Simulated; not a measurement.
# YHg2: a trial structure relaxed

Where does this trial cell of YHg2 go when cell and atoms are let free?

Computed with an electronic-structure code (DFT PBE, scalar-relativistic, plane waves, PAW, unless a step's input says otherwise).

1 further run of the same task is left out (it didn't finish).

**1. The system as given**

The structure is orthorhombic, space group Pmm2 (No. 25). Conventional cell: a = 3.492 Å, b = 4.882 Å, c = 17.000 Å, α = 90.00°, β = 90.00°, γ = 90.00°. Y (site symmetry mm2) is surrounded by 6 Hg at 3.32 Å and 2 Y at 3.49 Å. Hg (site symmetry mm2) has 2 Hg at 2.82 Å as nearest neighbours.

Coordinates:

```
CELL_PARAMETERS angstrom
3.49191 0.00000 0.00000
0.00000 4.88159 0.00000
0.00000 0.00000 17.00000
ATOMIC_POSITIONS crystal
Y 0.00000 0.00000 0.58289
Hg 0.50000 0.50000 0.50000
Hg 0.50000 0.00000 0.41711
```

A structure generator made this guess: thin slice cut from a crystal along (100). The dimensions are guesses.

It is a sheet, periodic along a and b, with vacuum along c; volumes and pressures of the box carry no meaning, and space groups named for it are those of the box.

**2. The guess as it stands, on a coarse mesh**

The input, input.yaml:

```yaml
crystal:
  lattice:
    - [3.491911, 0.0, 0.0]
    - [0.0, 4.881587, 0.0]
    - [0.0, 0.0, 17.0]
  atoms:
    - { symbol: "Y", position: [0.0, 0.0, 0.5828937] }
    - { symbol: Hg, position: [0.5, 0.5, 0.5] }
    - { symbol: Hg, position: [0.5, 0.0, 0.4171063] }
  periodic: [true, true, false]
basis:
  ecutwfc: 420
kpoints:
  mp_grid: { grid: [6, 4, 1] }
hamiltonian:
  xc: pbe
scf:
  occupations: { method: gaussian, width: 0.1 }
  lower_state_search: "off"
output:
  forces: true
  stress: true
  eigenvalues: true
```

Started as:

```console
> dft run input.yaml --threads 1 --pin off --max-ram 2560MiB --backend cpu --events-out ev --progress --plain --runs-dir out
```

The session goes on with these runs: a loose first relaxation; relaxation on the finer mesh.

Q: Predict the outcome of this session. Wanted: relaxed cell; area; thickness between outermost nuclei; energy over the elements; gap on the mesh.

**Answer**, as computed:

| quantity | value |
| --- | --- |
| symmetry at the end (tolerance 0.05 Å) | layer group pmm2 (No. 23) |
| relaxed cell | a = 3.448 Å, b = 5.124 Å, γ = 90.0° |
| area | 5.89 Å²/atom |
| thickness between outermost nuclei | 2.85 Å |
| energy over the elements | +0.15 eV/atom |
| gap on the mesh | none (metal) |

In words: The layer group pmm2 (No. 23) is kept, and the area per atom grows by 3.6 % from the first guess. The formation energy is positive, so the separate elements lie lower. No finished test with a distortion of lower symmetry is shown, so the end may be a saddle point. The runs treat Hg without spin-orbit coupling. The last relaxation has no spin, and with this many d or unpaired electrons a magnetic state may lie lower.

Wall time of the runs with 3 atoms in the input, where recorded: PBE single point, 12 s; PBE cell relaxation (2 runs), 2.9 to 6.3 min each. They ran on one thread of Arm Neoverse V2. Each time covers all that its run computed. The hosts were shared, and the program was a development build.
